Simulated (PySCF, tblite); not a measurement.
# CHF3O3S: protonation, NMR shifts, electronic excitations, part 4 of 4

tblite 0.8.0 and PySCF 2.14.0. Atoms count from 0. Earlier steps stand in the parts before.

## 26. Electronic excitations (CH2F3O3S+, O=S(=O)([OH2+])C(F)(F)F, multiplicity 1): TDDFT PBE0/def2-SVPD

Job settings and geometry (Å):

```
{"job": {"kind": "uv", "xc": "PBE0", "basis": "def2-SVPD", "nstates": 6, "ntriplets": 0}, "charge": 1, "multiplicity": 1}
O     -1.100341     1.000054     1.300528
S     -0.642817     0.585527     0.015096
O     -1.192539     0.851591    -1.273970
O     -0.948231    -1.435926     0.144445
C      1.282835     0.278131    -0.018084
F      1.810397     1.456951    -0.041213
F      1.550801    -0.373463     1.064975
F      1.513282    -0.401842    -1.091073
H     -1.422667    -1.841732    -0.605954
H     -1.340145    -1.752066     0.980749
```

With the program's defaults for keys left out, this is: TDDFT PBE0/def2-SVPD, vertical, gas phase, core orbitals frozen in the response.

The program printed:

```text
coarse grid: 10472 points
cycle   1  E = -960.5657572602  dE =  2.444e+00  |g| = 1.414e+00  |ddm| = 4.100e+00
cycle   2  E = -959.1895348426  dE =  1.376e+00  |g| = 3.075e+00  |ddm| = 3.885e+00
cycle   3  E = -960.9392192797  dE = -1.750e+00  |g| = 3.400e-01  |ddm| = 2.845e+00
cycle   4  E = -960.9544829655  dE = -1.526e-02  |g| = 2.024e-01  |ddm| = 4.795e-01
cycle   5  E = -960.9619098599  dE = -7.427e-03  |g| = 2.957e-02  |ddm| = 1.968e-01
cycle   6  E = -960.9620902577  dE = -1.804e-04  |g| = 1.023e-02  |ddm| = 4.527e-02
cycle   7  E = -960.9621067477  dE = -1.649e-05  |g| = 4.311e-03  |ddm| = 1.217e-02
cycle   8  E = -960.9621096102  dE = -2.863e-06  |g| = 1.994e-03  |ddm| = 4.717e-03
final grid: 102136 points
cycle   9  E = -961.0837544468  dE = -2.801e-05  |g| = 9.211e-03  |ddm| = 5.478e-02
cycle  10  E = -961.0837135467  dE =  4.090e-05  |g| = 1.712e-02  |ddm| = 2.369e-02
cycle  11  E = -961.0837692799  dE = -5.573e-05  |g| = 3.274e-03  |ddm| = 1.552e-02
cycle  12  E = -961.0837714013  dE = -2.121e-06  |g| = 6.206e-04  |ddm| = 3.219e-03
cycle  13  E = -961.0837714683  dE = -6.708e-08  |g| = 2.248e-04  |ddm| = 7.526e-04
cycle  14  E = -961.0837714770  dE = -8.700e-09  |g| = 8.489e-05  |ddm| = 2.479e-04
cycle  15  E = -961.0837714784  dE = -1.322e-09  |g| = 2.441e-05  |ddm| = 9.899e-05
cycle  16  E = -961.0837714785  dE = -1.173e-10  |g| = 3.419e-06  |ddm| = 2.526e-05
converged SCF energy = -961.0837714785

Static polarisability (au): isotropic 48.603, principal 47.066 47.558 51.185

Singlet excitations
state   eV       nm        f      main configurations
  1   5.6109    221.0   0.01816   H->L 0.94
  2   5.8141    213.2   0.00008   H-1->L 0.97
  3   6.9386    178.7   0.02153   H-2->L 0.78, H-1->L+1 0.12
  4   7.1358    173.7   0.05602   H-3->L 0.81, H-5->L 0.08
  5   7.5634    163.9   0.00527   H-1->L+1 0.74, H-2->L+1 0.19
  6   7.7145    160.7   0.18404   H->L+1 0.83
```

Run time: 48 s. Hardware: 1 thread of Arm Neoverse N1, shared host; peak memory 0.9 GiB.

Frontier orbitals and where they lie:

| orbital | eV | atoms |
| --- | --- | --- |
| HOMO−3 | -17.18 | O3 60 %, O2 15 %, O0 12 % |
| HOMO−2 | -16.92 | O0 43 %, O2 41 %, S1 13 % |
| HOMO−1 | -16.57 | O2 44 %, O0 43 %, S1 9 % |
| HOMO | -16.00 | O0 24 %, O2 23 %, S1 15 % |
| LUMO | -8.63 | S1 35 %, O2 18 %, O0 18 % |
| LUMO+1 | -7.16 | S1 28 %, C4 23 %, O2 16 % |
| LUMO+2 | -4.98 | O3 31 %, S1 18 %, H9 16 % |

With each of the 6 states as a Gaussian band of 0.4 eV half-width at 1/e, the curve within the window shown has maxima at 221 nm (ε 740), 162 nm (ε 8,000) L/(mol cm). Beyond the last state computed it falls off for lack of states. The curve at chosen wavelengths:

```csv
nm,ε (L/mol/cm)
155,4325
159,7299
162,7968
166,6735
170,5035
173,4176
177,3303
181,2345
184,1614
188,832
192,365
195,192
199,119
203,167
207,295
210,421
214,589
218,706
221,738
225,698
229,589
232,483
236,341
240,221
243,152
247,87
```

Ground-state properties from the same run:

| property | computed |
| --- | --- |
| polarisability (Å³) | 7.20 |
| HOMO–LUMO gap (eV) | 7.37 |
| −ε(HOMO) (eV) | 16.00 |

## 27. Spectra of the species

Job settings and geometry (Å):

```
{"job": {"kind": "pa", "geom": {"xc": "PBE0", "basis": "def2-SVP", "d3": "d3bj", "grid": 1}, "hess": 1, "level": {"xc": "wB97X", "basis": "def2-TZVP", "d3": "d3bj", "solvents": ["toluene"]}, "spectra": true}, "charge": 0, "multiplicity": 1}
O     -0.956590     1.190139     1.292836
S     -0.724236     0.442083     0.089845
O     -1.117704     0.877261    -1.230041
O     -1.277751    -1.050231     0.328752
C      1.089082     0.061151     0.018883
F      1.743058     1.170027    -0.257359
F      1.492488    -0.418828     1.175319
F      1.304360    -0.831739    -0.933759
H     -1.525907    -1.424431    -0.532384
```

The program printed:

```text
nmr O=S(=O)(O)C(F)(F)F +0: GIAO PBE0/pcSseg-1 NMR shielding, non-relativistic, gas phase
uv O=S(=O)(O)C(F)(F)F +0: TDDFT PBE0/def2-SVPD, vertical, gas phase, core orbitals frozen in the response
nmr O=[S@](O)(=[OH+])C(F)(F)F +1: GIAO PBE0/pcSseg-1 NMR shielding, non-relativistic, gas phase
uv O=[S@](O)(=[OH+])C(F)(F)F +1: TDDFT PBE0/def2-SVPD, vertical, gas phase, core orbitals frozen in the response
nmr O=S(=O)([OH2+])C(F)(F)F +1: GIAO PBE0/pcSseg-1 NMR shielding, non-relativistic, gas phase
uv O=S(=O)([OH2+])C(F)(F)F +1: TDDFT PBE0/def2-SVPD, vertical, gas phase, core orbitals frozen in the response
```

Run time: 3.7 min. Hardware: 1 thread of Arm Neoverse N1, shared host; peak memory 0.9 GiB.

This step only lists the spectra that were run on the species above.

## 28. Single point (CHF₃O₃S): wB97X-D3(BJ)/def2-SVP

Geometry: PBE0-D3(BJ)/def2-SVP.

Job settings and geometry (Å):

```
{"job": {"kind": "sp", "xc": "wB97X", "basis": "def2-SVP", "d3": "d3bj", "grid": 2}, "charge": 0, "multiplicity": 1}
O     -0.956590     1.190139     1.292836
S     -0.724236     0.442083     0.089845
O     -1.117704     0.877261    -1.230041
O     -1.277751    -1.050231     0.328752
C      1.089082     0.061151     0.018883
F      1.743058     1.170027    -0.257359
F      1.492488    -0.418828     1.175319
F      1.304360    -0.831739    -0.933759
H     -1.525907    -1.424431    -0.532384
```

The program printed:

```text
coarse grid: 9848 points
cycle   1  E = -960.8853155719  dE =  2.402e+00  |g| = 1.593e+00  |ddm| = 3.605e+00
cycle   2  E = -960.6046550871  dE =  2.807e-01  |g| = 2.116e+00  |ddm| = 2.774e+00
cycle   3  E = -961.3755176639  dE = -7.709e-01  |g| = 1.244e-01  |ddm| = 1.583e+00
cycle   4  E = -961.3772762274  dE = -1.759e-03  |g| = 8.157e-02  |ddm| = 1.457e-01
cycle   5  E = -961.3784754151  dE = -1.199e-03  |g| = 9.519e-03  |ddm| = 6.065e-02
cycle   6  E = -961.3784983887  dE = -2.297e-05  |g| = 2.076e-03  |ddm| = 1.204e-02
cycle   7  E = -961.3784993844  dE = -9.957e-07  |g| = 1.456e-03  |ddm| = 3.557e-03
final grid: 96768 points
cycle   8  E = -961.5256092928  dE = -3.453e-05  |g| = 8.276e-03  |ddm| = 2.304e-02
cycle   9  E = -961.5256102603  dE = -9.676e-07  |g| = 8.189e-03  |ddm| = 1.132e-02
cycle  10  E = -961.5256212279  dE = -1.097e-05  |g| = 7.300e-04  |ddm| = 5.594e-03
cycle  11  E = -961.5256213218  dE = -9.392e-08  |g| = 2.911e-04  |ddm| = 8.187e-04
cycle  12  E = -961.5256213385  dE = -1.667e-08  |g| = 1.009e-04  |ddm| = 3.076e-04
cycle  13  E = -961.5256213408  dE = -2.321e-09  |g| = 1.864e-05  |ddm| = 1.069e-04
converged SCF energy = -961.5256213408
```

Wall time 9.2 s (1 thread of Arm Neoverse N1, shared host); peak memory 0.64 GiB.

Energy -961.525621 Eh. This run belongs to a set with a faulty input, which the set's summary names.

## 29. Single point (CH₂F₃O₃S+ (doublet)): wB97X-D3(BJ)/def2-SVP

Geometry: PBE0-D3(BJ)/def2-SVP, that of another charge or spin state.

Job settings and geometry (Å):

```
{"job": {"kind": "sp", "xc": "wB97X", "basis": "def2-SVP", "d3": "d3bj", "grid": 2}, "charge": 1, "multiplicity": 2}
O     -1.046525     0.794126     1.438010
S     -0.687106     0.239418     0.017487
O     -1.310523     0.909352    -1.077788
O     -0.945179    -1.281092     0.195091
C      1.230360     0.226472    -0.012349
F      1.564166     1.452980     0.265761
F      1.632471    -0.611112     0.886252
F      1.570052    -0.121247    -1.210702
H     -1.869689    -1.569118     0.029472
H     -1.295407     1.743000     1.440857
```

The program printed:

```text
RuntimeError: Electron number 74 and spin 1 are not consistent
Note mol.spin = 2S = Nalpha - Nbeta, not 2S+1
```

Hardware: 1 thread of Arm Neoverse N1, shared host.

Why it failed: Charge and multiplicity don't fit the number of electrons: an even count needs an odd multiplicity, and the reverse. Cure: mend the charge or the multiplicity.

## 30. Single point (CH₂F₃O₃S+ (doublet)): wB97X-D3(BJ)/def2-SVP

Geometry: PBE0-D3(BJ)/def2-SVP, that of another charge or spin state.

Job settings and geometry (Å):

```
{"job": {"kind": "sp", "xc": "wB97X", "basis": "def2-SVP", "d3": "d3bj", "grid": 2}, "charge": 1, "multiplicity": 2}
O     -1.100341     1.000054     1.300528
S     -0.642817     0.585527     0.015096
O     -1.192539     0.851591    -1.273970
O     -0.948231    -1.435926     0.144445
C      1.282835     0.278131    -0.018084
F      1.810397     1.456951    -0.041213
F      1.550801    -0.373463     1.064975
F      1.513282    -0.401842    -1.091073
H     -1.422667    -1.841732    -0.605954
H     -1.340145    -1.752066     0.980749
```

The program printed:

```text
RuntimeError: Electron number 74 and spin 1 are not consistent
Note mol.spin = 2S = Nalpha - Nbeta, not 2S+1
```

Hardware: 1 thread of Arm Neoverse N1, shared host.

Diagnosis: Charge and multiplicity don't fit the number of electrons: an even count needs an odd multiplicity, and the reverse. The remedy is to mend the charge or the multiplicity.

## 31. Protonation: wB97X-D3(BJ)/def2-SVP

This step combines the energies above: geometries from PBE0-D3(BJ)/def2-SVP, zero-point and thermal terms from PBE0-D3(BJ)/def2-SVP.

Job settings and geometry (Å):

```
{"job": {"kind": "pa", "geom": {"xc": "PBE0", "basis": "def2-SVP", "d3": "d3bj", "grid": 1}, "hess": 1, "level": {"xc": "wB97X", "basis": "def2-SVP", "d3": "d3bj"}}, "charge": 0, "multiplicity": 1}
O     -0.956590     1.190139     1.292836
S     -0.724236     0.442083     0.089845
O     -1.117704     0.877261    -1.230041
O     -1.277751    -1.050231     0.328752
C      1.089082     0.061151     0.018883
F      1.743058     1.170027    -0.257359
F      1.492488    -0.418828     1.175319
F      1.304360    -0.831739    -0.933759
H     -1.525907    -1.424431    -0.532384
```

Output (the driver's rows laid out field by field):

```text
protonation site by site, wB97X-D3(BJ)/def2-SVP // PBE0-D3(BJ)/def2-SVP

row 1
  formula                 CH2F3O3S
  charge                  1
  multiplicity            1
  smiles                  O=[S@](O)(=[OH+])C(F)(F)F
  kept                    yes
  pieces                  1
  point_group             C1
  atom                    0
  element                 O

row 2
  formula                 CH2F3O3S
  charge                  1
  multiplicity            1
  smiles                  O=S(=O)([OH2+])C(F)(F)F
  kept                    yes
  pieces                  1
  point_group             C1
  atom                    3
  element                 O
```

Wall time 9.5 s (1 thread of Arm Neoverse N1, shared host); peak memory 0.42 GiB.

Diagnosis: the input is at fault (the products' spin doesn't fit their electron count), so numbers printed on the way are no properties; the log names what stopped the run.

## 32. Outcome

The summary covers parts 1 to 4.

| quantity | value |
| --- | --- |
| strongest single infrared mode (GFN2-xTB) | 1349 cm⁻¹, 569 km/mol |
| zero-point energy (GFN2-xTB) | 22.2 kcal/mol |
| point group | C1 |
| rotational constants (main isotopes) | 2.63, 1.57, 1.56 GHz |
| proton affinity (−ΔH), O0 (wB97X-D3(BJ)/def2-TZVP) | 696.3 kJ/mol |
| proton affinity (−ΔH), O3 (wB97X-D3(BJ)/def2-TZVP) | 634.1 kJ/mol |
| ¹³C shifts against TMS (PBE0/pcSseg-1) | 125.1 ppm |
| ¹H shifts against TMS (PBE0/pcSseg-1) | 4.92 ppm |
| ¹⁷O shifts against H2O (PBE0/pcSseg-1, means over atoms taken as alike) | 227.5, 202.0 ppm |
| ³³S shifts against CS2 (PBE0/pcSseg-1) | 309 ppm |
| ¹⁹F shifts against CFCl3 (PBE0/pcSseg-1, means over atoms taken as alike) | -87.4 ppm |
| lowest singlet (PBE0/def2-SVPD) | 8.29 eV (150 nm), f = 0.007 |
| brightest single state of those computed | state 2, 8.50 eV, f = 0.033 |
| runs | 3 failed, 0 ended on unsound input |

What this shows: No mode is imaginary among the 21: a minimum at this level. The strongest single mode, at 1349 cm⁻¹, moves mainly S1 and O0. GFN2-xTB is a fitted tight-binding method: band positions and strengths are rough. Its intensities can rank the bands wrongly. Over 13 steps the energy fell by 0.098 eV; of the close pairs, S1–O3 changed most, 1.583 to 1.609 Å (PBE0/def2-SVP). At wB97X-D3(BJ)/def2-TZVP the proton affinity (−ΔH) runs from 634.1 kJ/mol (O3) to 696.3 kJ/mol (O0). At PBE0/pcSseg-1: The widest tensor belongs to S1: span 382 ppm, with a paramagnetic part of -864 ppm. The first singlet state (HOMO→LUMO 0.72, HOMO−1→LUMO 0.20) lies at 8.29 eV and is weak; of the 6 states computed, the strongest absorption comes from state 2 at 8.50 eV.
